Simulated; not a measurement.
# GaH2 (doublet): wave-function methods side by side at distance Ga1–H2 = 4.378 Å, aug-cc-pVDZ

How much of the correlation energy of GaH2 (doublet) does each wave-function method recover here?

Computed with an electronic-structure code, Gaussian basis. Level: aug-cc-pVDZ, core rule «outside noble gas», up to 14 orbitals frozen.

To be run: UHF; CCSD(T) on ROHF; CCSD(T) on UHF; BCCD(T) on ROHF; CISD; CCSDT(Q) on ROHF; CCSDT(Q) on UHF; CASSCF and MRCISD+Q, 3 electrons in 3 orbitals; CASSCF and NEVPT2, 3 electrons in 3 orbitals; CASSCF and MRCISD+Q, 5 electrons in 6 orbitals; CASSCF and NEVPT2, 5 electrons in 6 orbitals; Full CI.

17 further runs of the same task are left out: 5 for a known fault of the program, 10 that didn't finish, 2 set aside as unsound or not needed.

## 1. What is computed

The geometry derives from a PBE0/def2-TZVP stationary point (not a proven minimum). One bond is set to the value named and the two fragments are kept rigid. No spin-orbit coupling is included. The filled d shell of Ga may be among the frozen orbitals whatever the setting's name suggests; the logs give the count.

3 atoms, charge 0, spin multiplicity 2.

Atoms are counted from 1 here; the program's logs count them from 0.

Bond lengths: Ga1–H3 1.593 Å.

## 2. UHF

in.yaml reads:

```yaml
crystal:
  periodic: [false, false, false]
  atoms:
    - {symbol: Ga, position_ang: [0.000000, -0.041654, 0.033962]}
    - {symbol: H, position_ang: [0.000000, 2.131942, -3.766349]}
    - {symbol: H, position_ang: [0.000000, 0.749420, 1.417074]}
basis:
  gaussian: {orbitals: aug-cc-pVDZ}
magnetization: {spin_polarized: true, initial_magnetization: 1}
hamiltonian: {xc: hf}
output: {orbitals: {seedname: orbitals}}
```

Command:

```
dft run in.yaml --threads 1 --pin off --events-out ev --progress --plain --max-ram 2393MiB
```

Further steps of the session: CCSD(T) on ROHF; CCSD(T) on UHF; BCCD(T) on ROHF; CISD; CCSDT(Q) on ROHF; CCSDT(Q) on UHF; CASSCF and MRCISD+Q, 3 electrons in 3 orbitals; CASSCF and NEVPT2, 3 electrons in 3 orbitals; CASSCF and MRCISD+Q, 5 electrons in 6 orbitals; CASSCF and NEVPT2, 5 electrons in 6 orbitals; Full CI.

Q: Predict the results of all the runs planned. Wanted: FCI below the RHF energy; RMP2 from FCI; UMP2 from FCI; RCCSD from FCI; RCCSD(T) from FCI; UCCSD(T) from FCI; RCCSDT(Q) from FCI; UCCSDT(Q) from FCI; NEVPT2 pair from FCI.

As calculated:

| quantity | value |
| --- | --- |
| FCI below the RHF energy | -2.0137 eV |
| RMP2 from FCI | +57.3 kJ/mol |
| UMP2 from FCI | +58.2 kJ/mol |
| RCCSD from FCI | +3.5 kJ/mol |
| RCCSD(T) from FCI | +0.9 kJ/mol |
| UCCSD(T) from FCI | +1.0 kJ/mol |
| RCCSDT(Q) from FCI | 0.0 kJ/mol |
| UCCSDT(Q) from FCI | 0.0 kJ/mol |
| NEVPT2 pair from FCI | +53.3 kJ/mol |
| NEVPT2 valence from FCI | +31.6 kJ/mol |
| MRCISD+Q valence from FCI | -0.1 kJ/mol |
| levels within 1 kcal/mol (43 meV) | RCCSD, UCCSD, RCCSD(T), UCCSD(T), BCCD(T), RCCSDT, UCCSDT, RCCSDT(Q), UCCSDT(Q), MRCISD valence, MRCISD+Q valence |
| T1 diagnostic | 0.010 |
| effectively unpaired electrons | 1.07 |

In words: RCCSD(T) misses by +0.9 kJ/mol, 0.5 % of the correlation energy. One determinant dominates. Of the multireference levels listed MRCISD+Q valence comes nearest in total energy (-0.1 kJ/mol), which doesn't show that its space is the better one. These misses are within one basis, not against nature; the frozen cores of restricted and unrestricted runs differ, which can shift their rows.

Timing: 12 timed runs behind this (inputs of 3 atoms) needed 1 to 29 s of wall time each (median 3 s), on one thread of AMD EPYC 9R45. Among them: BCCD(T)/aug-cc-pVDZ, 2.4 s; CCSD(T)/aug-cc-pVDZ (2 runs), 3.1 to 5.5 s each; CCSDT(Q)/aug-cc-pVDZ (2 runs), 7 to 9 s each. This isn't a like-for-like benchmark. The hosts were shared, and the program was a development build.
